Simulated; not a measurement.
Run this with the program, Python API and show what comes out.

`adiabatic_f2gah.py`:
```python
'''How F2GaH relaxes after losing an electron.'''

import dft as az
from ase import Atoms
import numpy as np

params = {
    'basis_set': 'def2-SVP',
    'xc': 'b3lyp',
    'dispersion': 'd3bj',
    'charge': 1,
}


def main() -> None:
    atoms = Atoms(['F', 'Ga', 'F', 'H'], positions=[
        (-0.9266, -0.4587, 1.1373),
        (0.0578, 0.1008, -0.2606),
        (1.6572, -0.4133, 0.3353),
        (-0.7328, 0.711, -1.2323),
    ])
    system = az.Crystal.molecule_from_ase(atoms)

    calculation = (
        system.calculation()
        .basis(gaussian=params['basis_set'])
        .functional(params['xc'], dispersion=params['dispersion'])
    )
    symbols = [site.symbol for site in system.cartesian_sites]
    start = np.array([site.position_ang for site in system.cartesian_sites], dtype=float)
    r = calculation.relax(force_tolerance=0.01, max_steps=100).run(threads=1).report
    end = np.array(r['positions_ang'])

    minimum = az.Crystal.molecule()
    for symbol, place in zip(symbols, end):
        minimum = minimum.atom(symbol, place.tolist())
    ion = minimum.calculation()
    ion = ion.basis(gaussian=params['basis_set'])
    ion = ion.functional(params['xc'], dispersion=params['dispersion'])
    ion = ion.charge(params['charge'])
    ion = ion.spin('collinear', total=1)
    vertical = ion.run(threads=1).report
    settled = ion.relax(force_tolerance=0.01, max_steps=80).run(threads=1).report
    print(f'vertical ionisation energy   {vertical["free_energy_ev"] - r["free_energy_ev"]:.3f} eV')
    print(f'adiabatic, no zero point     {settled["free_energy_ev"] - r["free_energy_ev"]:.3f} eV')
    print(f'relaxation energy of the ion {vertical["free_energy_ev"] - settled["free_energy_ev"]:.3f} eV')
    ionised = np.array(settled['positions_ang'])
    print('final positions (A) and the move of each atom')
    for symbol, xyz, old in zip(symbols, ionised, end):
        print(f'{symbol:2s} {xyz[0]:10.5f} {xyz[1]:10.5f} {xyz[2]:10.5f}   {np.linalg.norm(xyz - old):7.4f}')


if __name__ == '__main__':
    main()
```

Running `python adiabatic_f2gah.py` prints:
```text
vertical ionisation energy   12.857 eV
adiabatic, no zero point     12.310 eV
relaxation energy of the ion 0.547 eV
final positions (A) and the move of each atom
F    -1.31373   -0.39910    1.13239    0.3299
Ga    0.13831   -0.17491    0.27999    0.4512
F     1.79003   -0.20723   -0.11501    0.3300
H    -0.55901    0.72105   -1.31767    0.0333
```

The energies are electronic: no zero-point or thermal terms, and the basis set is short of its limit. The product may relax into another structure. Each relaxation finds its nearest minimum, which needn't be the lowest. b3lyp holds the VWN-RPA fit, as in Gaussian; the form of ORCA and Turbomole is b3lyp5. It ran for 42 s on 1 thread of Arm Neoverse V1 (shared host), peak memory 0.24 GiB.
